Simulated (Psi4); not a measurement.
# wB97X-D/def2-SV(P) (sweep point 1) run of ZnHBr (SMILES [ZnH][Br])

Aim: the vertical ionisation energy of ZnHBr at wB97X-D/def2-SV(P) (sweep point 1), from 2 runs. 

The calculation is run with Psi4 1.11.

### Step 1. The system as given

ZnHBr: 3 atoms, total charge 0, spin state singlet. As SMILES, `[ZnH][Br]`. The coordinates come from a PBE0-D4/def2-TZVP relaxation.

Bond lengths: Zn1–Br2 2.242 Å, Zn1–H3 1.524 Å. Angles: Br2–Zn1–H3 180.0°.

### Step 2. A single-point energy at wB97X-D/def2-SV(P) (sweep point 1)

Contents of brhzn.py:

```python
import psi4

psi4.set_memory('1600 MB')
psi4.set_num_threads(1)
psi4.set_output_file('run.log', False)

mol = psi4.geometry("""
Zn    -0.193800    -0.111300    -0.118200
Br     1.589400     0.729900     0.948500
H     -1.406500    -0.683300    -0.843500
units angstrom
symmetry c1
""")

psi4.set_options({
    'basis': 'def2-SV(P)',
    'puream': True,
    'scf_type': 'pk',
    'dft_radial_points': 99,
    'dft_spherical_points': 590,
})

e, wfn = psi4.energy('WB97X-D', return_wfn=True)
print('E =', round(e, 9))
```

Run with:

```sh
$ python brhzn.py
```

run.log:

```text
[...]
  Running in c1 symmetry.
[...]
  Nuclear repulsion =  263.194240811802160
[...]
  Multiplicity = 1
[...]
  Nalpha       = 33
  Nbeta        = 33
[...]
    Number of basis functions: 58
[...]
   @RKS iter   1: -4351.81760424016829   -2.98782e+00   4.29513e-02 DIIS/ADIIS
[...]
   @RKS iter   9: -4353.73594697241242   -1.02344e-07   9.66884e-07 DIIS
[...]
    Orbital Energies [Eh]
    ---------------------
    Doubly Occupied:
       1A   -483.034153     2A   -347.555999     3A    -62.616574
       4A    -56.422954     5A    -56.421281     6A    -56.421281
       7A    -42.429286     8A    -37.400791     9A    -37.400791
      10A    -37.399444    11A     -8.785922    12A     -6.607146
      13A     -6.600343    14A     -6.600343    15A     -4.972651
      16A     -3.358056    17A     -3.358056    18A     -3.356251
      19A     -2.711496    20A     -2.709472    21A     -2.709472
      22A     -2.704111    23A     -2.704110    24A     -0.843309
      25A     -0.632786    26A     -0.623211    27A     -0.623211
      28A     -0.622428    29A     -0.622428    30A     -0.449333
      31A     -0.395474    32A     -0.366777    33A     -0.366777
[...]
  @RKS Final Energy: -4353.73594697241242
   => Energetics <=
    Nuclear Repulsion Energy =            263.1942408118021604
    One-Electron Energy =               -6590.4383140450154315
    Two-Electron Energy =                2095.3968792352079618
    DFT Exchange-Correlation Energy =    -121.8885320147543325
    Empirical Dispersion Energy =          -0.0002209596518201
    VV10 Nonlocal Energy =                  0.0000000000000000
    Total Energy =                      -4353.7359469724115115
[...]
 Multipole Moments:
 ------------------------------------------------------------------------------------
     Multipole            Electronic (a.u.)      Nuclear  (a.u.)        Total (a.u.)
 ------------------------------------------------------------------------------------
 L = 1.  Multiply by 2.5417464519 to convert [e a0] to [Debye]
 Dipole X            :         -0.0001053            0.0000684           -0.0000369
 Dipole Y            :         -0.0001553            0.0001010           -0.0000544
 Dipole Z            :          5.9537351           -6.6630711           -0.7093360
 Magnitude           :                                                    0.7093360
[...]
```

The script printed:

```text
E = -4353.735946972
```

Wall time 4.8 s (1 thread of Intel Xeon Platinum 8488C (Sapphire Rapids), shared host); peak memory 0.44 GiB.

### Step 3. The doublet cation, same level

Contents of brhzn.py:

```python
import psi4

psi4.set_memory(1600000000)
psi4.set_num_threads(1)
psi4.core.set_output_file('output.dat', False)

molecule = psi4.geometry("""
1 2
Zn    -0.193800    -0.111300    -0.118200
Br     1.589400     0.729900     0.948500
H     -1.406500    -0.683300    -0.843500
symmetry c1
""")

options = {'reference': 'uks', 'puream': True, 'scf_type': 'pk', 'dft_radial_points': 99, 'dft_spherical_points': 590, 'maxiter': 150}
psi4.set_options(options)

energy_value, wavefunction = psi4.energy("wb97x-d/def2-SV(P)", return_wfn=True)
print(f'wb97x-d/def2-SV(P) energy: {energy_value:.10f} Eh')
for k, v in sorted(psi4.core.scalar_variables().items()):
    print(f'{k:45s} {v:18.10f}')
```

Run with:

```sh
$ python brhzn.py
```

output.dat:

```text
[...]
  Running in c1 symmetry.
[...]
  Nuclear repulsion =  263.194240811802160
[...]
  Multiplicity = 2
[...]
  Nalpha       = 33
  Nbeta        = 32
[...]
    Number of basis functions: 58
[...]
   @UKS iter   1: -4351.43453433024843   -2.60475e+00   4.24784e-02 ADIIS/DIIS
[...]
   @UKS iter  10: -4353.33608537377222   -4.99122e-08   9.88220e-07 DIIS
[...]
   @S^2 Observed:                7.519697270E-01
[...]
    Orbital Energies [Eh]
    ---------------------
    Alpha Occupied:
       1A   -483.396770     2A   -347.791508     3A    -62.978394
       4A    -56.789004     5A    -56.782580     6A    -56.781102
       7A    -42.664674     8A    -37.636412     9A    -37.635360
      10A    -37.635253    11A     -9.148389    12A     -6.978272
      13A     -6.961826    14A     -6.955582    15A     -5.208671
      16A     -3.593881    17A     -3.593703    18A     -3.591734
      19A     -3.079784    20A     -3.077096    21A     -3.072162
      22A     -3.060522    23A     -3.060250    24A     -1.198013
      25A     -0.875644    26A     -0.862656    27A     -0.859497
      28A     -0.855745    29A     -0.855731    30A     -0.735952
      31A     -0.732116    32A     -0.684860    33A     -0.606656
[...]
  @UKS Final Energy: -4353.33608537377222
   => Energetics <=
    Nuclear Repulsion Energy =            263.1942408118021604
    One-Electron Energy =               -6570.7846285483556130
    Two-Electron Energy =                2075.9720441941481113
    DFT Exchange-Correlation Energy =    -121.7175208717141004
    Empirical Dispersion Energy =          -0.0002209596518201
    VV10 Nonlocal Energy =                  0.0000000000000000
    Total Energy =                      -4353.3360853737713114
[...]
 Multipole Moments:
 ------------------------------------------------------------------------------------
     Multipole            Electronic (a.u.)      Nuclear  (a.u.)        Total (a.u.)
 ------------------------------------------------------------------------------------
 L = 1.  Multiply by 2.5417464519 to convert [e a0] to [Debye]
 Dipole X            :         -0.0001145            0.0000684           -0.0000461
 Dipole Y            :         -0.0001590            0.0001010           -0.0000580
 Dipole Z            :          6.7456543           -6.6630711            0.0825832
 Magnitude           :                                                    0.0825832
[...]
```

On the terminal:

```text
wb97x-d/def2-SV(P) energy: -4353.3360853738 Eh
CURRENT ENERGY                                  -4353.3360853738
CURRENT REFERENCE ENERGY                        -4353.3360853738
DD SOLVATION ENERGY                                 0.0000000000
DFT FUNCTIONAL TOTAL ENERGY                     -4353.3358644141
DFT TOTAL ENERGY                                -4353.3360853738
DFT VV10 ENERGY                                     0.0000000000
DFT XC ENERGY                                    -121.7175208717
DISPERSION CORRECTION ENERGY                       -0.0002209597
GRID ELECTRONS ALPHA                               33.0000003029
GRID ELECTRONS BETA                                32.0000002659
GRID ELECTRONS TOTAL                               65.0000005688
NUCLEAR REPULSION ENERGY                          263.1942408118
ONE-ELECTRON ENERGY                             -6570.7846285484
PCM POLARIZATION ENERGY                             0.0000000000
PE ENERGY                                           0.0000000000
SCF ITERATION ENERGY                            -4353.3360853738
SCF ITERATIONS                                     10.0000000000
SCF TOTAL ENERGY                                -4353.3360853738
TWO-ELECTRON ENERGY                              2075.9720441941
WB97X-D DISPERSION CORRECTION ENERGY               -0.0002209597
XC GRID RADIAL POINTS                              99.0000000000
XC GRID SPHERICAL POINTS                          590.0000000000
XC GRID TOTAL POINTS                           166206.0000000000
```

It took 6 s on 1 thread of Intel Xeon Platinum 8488C (Sapphire Rapids), shared host; peak memory 0.44 GiB.

### Step 4. Summary of results

At wB97X-D/def2-SV(P) (sweep point 1):

| quantity | value |
| --- | --- |
| singlet ZnHBr: total energy | -4353.73595 Eh |
| singlet ZnHBr: dipole moment | 1.80 D |
| singlet ZnHBr: HOMO energy | -9.98 eV |
| singlet ZnHBr: LUMO energy | 1.35 eV |
| singlet ZnHBr: HOMO–LUMO gap | 11.34 eV |
| singlet ZnHBr: dispersion energy | -0.58 kJ/mol |
| doublet cation: total energy | -4353.33609 Eh |
| doublet cation: HOMO energy (highest over α and β) | -16.49 eV |
| doublet cation: LUMO energy (lowest over α and β) | -11.89 eV |
| doublet cation: dispersion energy | -0.58 kJ/mol |
| doublet cation: ⟨S²⟩ | 0.752 |
| vertical ionisation energy (to the doublet cation) | 10.881 eV |

What this shows: The vertical ionisation energy comes to 10.88 eV (1050 kJ/mol). −ε(HOMO) before ionisation, 9.98 eV, is 0.90 eV below this ionisation energy.
